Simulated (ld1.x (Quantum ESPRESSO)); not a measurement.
# Pseudopotential generation for mercury: RRKJ, LDA (PW92)

Do these settings give a usable potential? It is generated, then checked for transferability, scattering, ghosts and hardness.

Program: ld1.x (Quantum ESPRESSO) 7.5. Reference atom: LDA (PW92), scalar-relativistic, spherical and spin-unpolarised. All values are calculated.

**1. Settings**

The settings as typed:

- element: mercury (Hg, Z = 80)
- type: norm-conserving RRKJ (Kleinman–Bylander form)
- frozen core: [Kr] 4d10
- valence charge: 34
- reference configuration: 4f14 5s2 5p6 5d10 6s2 6p0
- partial waves: 5p (bound): rc 1.65 bohr; 5d (bound): rc 2.25 bohr; 4f (bound): rc 0.40 bohr; 5s (bound): rc 1.10 bohr
- occupied shells without a wave: 6s
- local potential: the s channel
- core correction: a·sin(br)/r model core inside 0.25 bohr

The outer shells as boxes (Hund's rule for the drawing; the calculation is spin-unpolarised):

```
[Kr] core
4d [↑↓][↑↓][↑↓][↑↓][↑↓]
4f [↑↓][↑↓][↑↓][↑↓][↑↓][↑↓][↑↓]
5s [↑↓]
5p [↑↓][↑↓][↑↓]
5d [↑↓][↑↓][↑↓][↑↓][↑↓]
6s [↑↓]
6p [  ][  ][  ]
```

**2. The generation run**

Hg.in

```
 &input
   title='Hg', zed=80., rel=1, dft='PW', iswitch=3,
   config='[Xe] 4f14 5d10 6s2 6p0',
   nld=4, rlderiv=2.45, eminld=-11.0, emaxld=5.0, deld=0.04
 /
 &inputp
   pseudotype=2, tm=.false., lloc=0,
   nlcc=.true., rcore=0.25,
   file_pseudopw='Hg.UPF', file_wfcaegen='ae.wfc', file_wfcncgen='nc.wfc', file_beta='beta', file_chi='chi'
 /
4
5P  2  1   6.00   0.00  1.65  1.65  0.0
5D  3  2  10.00   0.00  2.25  2.25  0.0
4F  4  3  14.00   0.00  0.40  0.40  0.0
5S  1  0   2.00   0.00  1.10  1.10  0.0
 &test
   configts(1)='4f14 5s2 5p6 5d10 6s2 6p0'
 /
```

Run with:

```bash
$ ld1.x < Hg.in > Hg.out
```

Output in Hg.out (without the banner and most projector matrices):

```text
     Program LD1 v.7.5
     --------------------------- All-electron run ----------------------------

     Hg
     scalar relativistic calculation

     atomic number is 80.00
     dft =PW   lsd =0 sic =0 latt =0  beta=0.20 tr2=1.0E-14
     Exchange-correlation= PW
                           (   1   4   0   0   0   0   0)
     mesh =1279 r(mesh) =  98.78773 a.u. xmin = -7.00 dx = 0.01250
     1 Ry =  13.60569312 eV, c = 137.03599908

     n l     nl                  e(Ry)          e(Ha)          e(eV)
     1 0     1S 1( 2.00)     -6109.3419     -3054.6709    -83121.8307
     2 0     2S 1( 2.00)     -1082.8636      -541.4318    -14733.1098
     2 1     2P 1( 6.00)      -934.0125      -467.0063    -12707.8875
     3 0     3S 1( 2.00)      -256.9416      -128.4708     -3495.8682
     3 1     3P 1( 6.00)      -213.9488      -106.9744     -2910.9215
     4 0     4S 1( 2.00)       -56.4431       -28.2215      -767.9468
     4 1     4P 1( 6.00)       -42.3458       -21.1729      -576.1441
     3 2     3D 1(10.00)      -168.6771       -84.3386     -2294.9695
     5 0     5S 1( 2.00)        -8.7139        -4.3570      -118.5589
     5 1     5P 1( 6.00)        -4.9068        -2.4534       -66.7605
     4 2     4D 1(10.00)       -25.6277       -12.8139      -348.6826
     4 3     4F 1(14.00)        -7.0798        -3.5399       -96.3250
     5 2     5D 1(10.00)        -0.7401        -0.3700       -10.0691
     6 0     6S 1( 2.00)        -0.5239        -0.2620        -7.1283
     6 1     6P 1( 0.00)        -0.0870        -0.0435        -1.1835

     final scf error:  6.2E-15 reached in  37 iterations

     Etot =  -39223.948284 Ry,  -19611.974142 Ha, -533669.003419 eV

     Ekin =   44033.233741 Ry,   22016.616871 Ha,  599102.665495 eV
     Encl =  -97747.019435 Ry,  -48873.509717 Ha,-1329915.950119 eV
     Eh   =   15209.060212 Ry,    7604.530106 Ha,  206929.805929 eV
     Exc  =    -719.222802 Ry,    -359.611401 Ha,   -9785.524725 eV

     normalization and overlap integrals

     s(1S/1S) =  1.000000  <r> =   0.0166  <r2> =    0.0004  r(max) =   0.0102
     s(2S/2S) =  1.000000  <r> =   0.0700  <r2> =    0.0058  r(max) =   0.0589
     s(2P/2P) =  1.000000  <r> =   0.0633  <r2> =    0.0049  r(max) =   0.0488
     s(3S/3S) =  1.000000  <r> =   0.1808  <r2> =    0.0374  r(max) =   0.1662
     s(3P/3P) =  1.000000  <r> =   0.1822  <r2> =    0.0385  r(max) =   0.1662
     s(4S/4S) =  1.000000  <r> =   0.3995  <r2> =    0.1801  r(max) =   0.3746
     s(4P/4P) =  1.000000  <r> =   0.4258  <r2> =    0.2060  r(max) =   0.3938
     s(3D/3D) =  1.000000  <r> =   0.1651  <r2> =    0.0319  r(max) =   0.1361
     s(5S/5S) =  1.000000  <r> =   0.9003  <r2> =    0.9094  r(max) =   0.8232
     s(5P/5P) =  1.000000  <r> =   1.0386  <r2> =    1.2205  r(max) =   0.9212
     s(4D/4D) =  1.000000  <r> =   0.4492  <r2> =    0.2331  r(max) =   0.4037
     s(4F/4F) =  1.000000  <r> =   0.4826  <r2> =    0.2811  r(max) =   0.3653
     s(5D/5D) =  1.000000  <r> =   1.5013  <r2> =    2.6962  r(max) =   1.1682
     s(6S/6S) =  1.000000  <r> =   2.6781  <r2> =    8.2411  r(max) =   2.2100
     s(6P/6P) =  1.000000  <r> =   4.3611  <r2> =   22.8725  r(max) =   3.2559

     ------------------------ End of All-electron run ------------------------

     --------------------- Generating NC pseudopotential ---------------------

      Generating local pot.: lloc=0, matching radius rcloc =   1.1000

      Computing core charge for nlcc:

       r > 0.25 : true rho core
       r < 0.25 : rho core = a sin(br)/r    a= 304.32  b=   9.39

      Integrated core pseudo-charge :  28.70

      Wfc   5P  rcut= 1.637  Estimated cut-off energy=       69.06 Ry
      This function has    0 nodes for 0 < r <    1.637

      Wfc   5D  rcut= 2.266  Estimated cut-off energy=       46.26 Ry
      This function has    0 nodes for 0 < r <    2.266

      Wfc   4F  rcut= 0.404  Estimated cut-off energy=     1792.02 Ry
      This function has    0 nodes for 0 < r <    0.404

     ------------------- End of pseudopotential generation -------------------

     [... the all-electron block is printed once more ...]


     Computing logarithmic derivative in   2.45774
     Message from routine compute phi:
     negative determinant

      ld=  -1.205889 f2ae -3.933637 faenor  0.653050

       Warning: n=4, l=3 expected 0 nodes, found 1
       Setting wfc to zero for this iteration
       (This warning will only be printed once per wavefunction)

     Computing logarithmic derivative in   2.45774
     Computing the partial wave expansion
       no projector for channel:   0
     R is outside the sphere for l=    1 j= 0.00
     R is outside the sphere for l=    2 j= 0.00
     R is outside the sphere for l=    3 j= 0.00

     ---------------------- Testing the pseudopotential ----------------------

     Hg
     scalar relativistic calculation

     atomic number is 80.00   valence charge is 34.00
     dft =PW   lsd =0 sic =0 latt =0  beta=0.20 tr2=1.0E-14
     mesh =1279 r(mesh) =  98.78773 xmin = -7.00 dx = 0.01250

     n l     nl             e AE (Ry)        e PS (Ry)    De AE-PS (Ry)
     4 3     4F   1(14.00)       -7.07976       -7.07976        0.00001
     1 0     5S   1( 2.00)       -8.71392       -8.71400        0.00009
     2 1     5P   1( 6.00)       -4.90681       -4.90681       -0.00000
     3 2     5D   1(10.00)       -0.74006       -0.74006        0.00000
     2 0     6S   1( 2.00)       -0.52392       -0.55035        0.02643  !
     3 1     6P   1( 0.00)       -0.08699       -0.09181        0.00482

     eps = 1.4E-15  iter = 17

     Etot =  -39223.948284 Ry,  -19611.974142 Ha, -533669.003419 eV
     Etotps = -1390.385924 Ry,    -695.192962 Ha,  -18917.164202 eV

     Ekin =    1513.656991 Ry,     756.828495 Ha,   20594.352511 eV
     Encl =   -2279.217224 Ry,   -1139.608612 Ha,  -31010.330108 eV
     Ehrt =    1108.173790 Ry,     554.086895 Ha,   15077.472511 eV
     Ecxc =    -259.372149 Ry,    -129.686074 Ha,   -3528.937862 eV
     (Ecc =    -141.867053 Ry,     -70.933526 Ha,   -1930.199581 eV)
     Epseu=   -1473.627332 Ry,    -736.813666 Ha,  -20049.721254 eV

     ---------------------- End of pseudopotential test ----------------------
```

Wall time 4 s (1 thread of Neoverse-N1, shared host). (Generation and the later configuration tests together.)

All-electron and pseudo partial waves u(r) = r·R(r), from the program's wave files:

| r (bohr) | 5s AE | 5s PS |
| --- | --- | --- |
| 0.113 | 0.4199 | 0.0923 |
| 0.225 | -0.2294 | 0.2030 |
| 0.338 | -0.6954 | 0.3551 |
| 0.450 | -0.1332 | 0.5636 |
| 0.563 | 0.5996 | 0.8258 |
| 0.675 | 1.0736 | 1.0804 |
| 0.788 | 1.2581 | 1.2351 |
| 0.900 | 1.2371 | 1.2312 |
| 1.013 | 1.1050 | 1.1048 |
| 1.125 | 0.9317 | 0.9317 |
| 1.238 | 0.7543 | 0.7543 |
| 1.350 | 0.5955 | 0.5955 |
| 1.463 | 0.4601 | 0.4601 |
| 1.575 | 0.3513 | 0.3513 |
| 1.688 | 0.2648 | 0.2648 |
| 1.800 | 0.1984 | 0.1984 |
| 1.913 | 0.1473 | 0.1473 |
| 2.025 | 0.1091 | 0.1091 |
| 2.138 | 0.0803 | 0.0803 |
| 2.250 | 0.0591 | 0.0591 |
| 2.363 | 0.0432 | 0.0432 |
| 2.475 | 0.0316 | 0.0316 |
| 2.588 | 0.0230 | 0.0230 |
| 2.700 | 0.0168 | 0.0168 |
| 2.813 | 0.0122 | 0.0122 |
| 2.925 | 0.0089 | 0.0089 |

(Continued in part 2 of 2.)
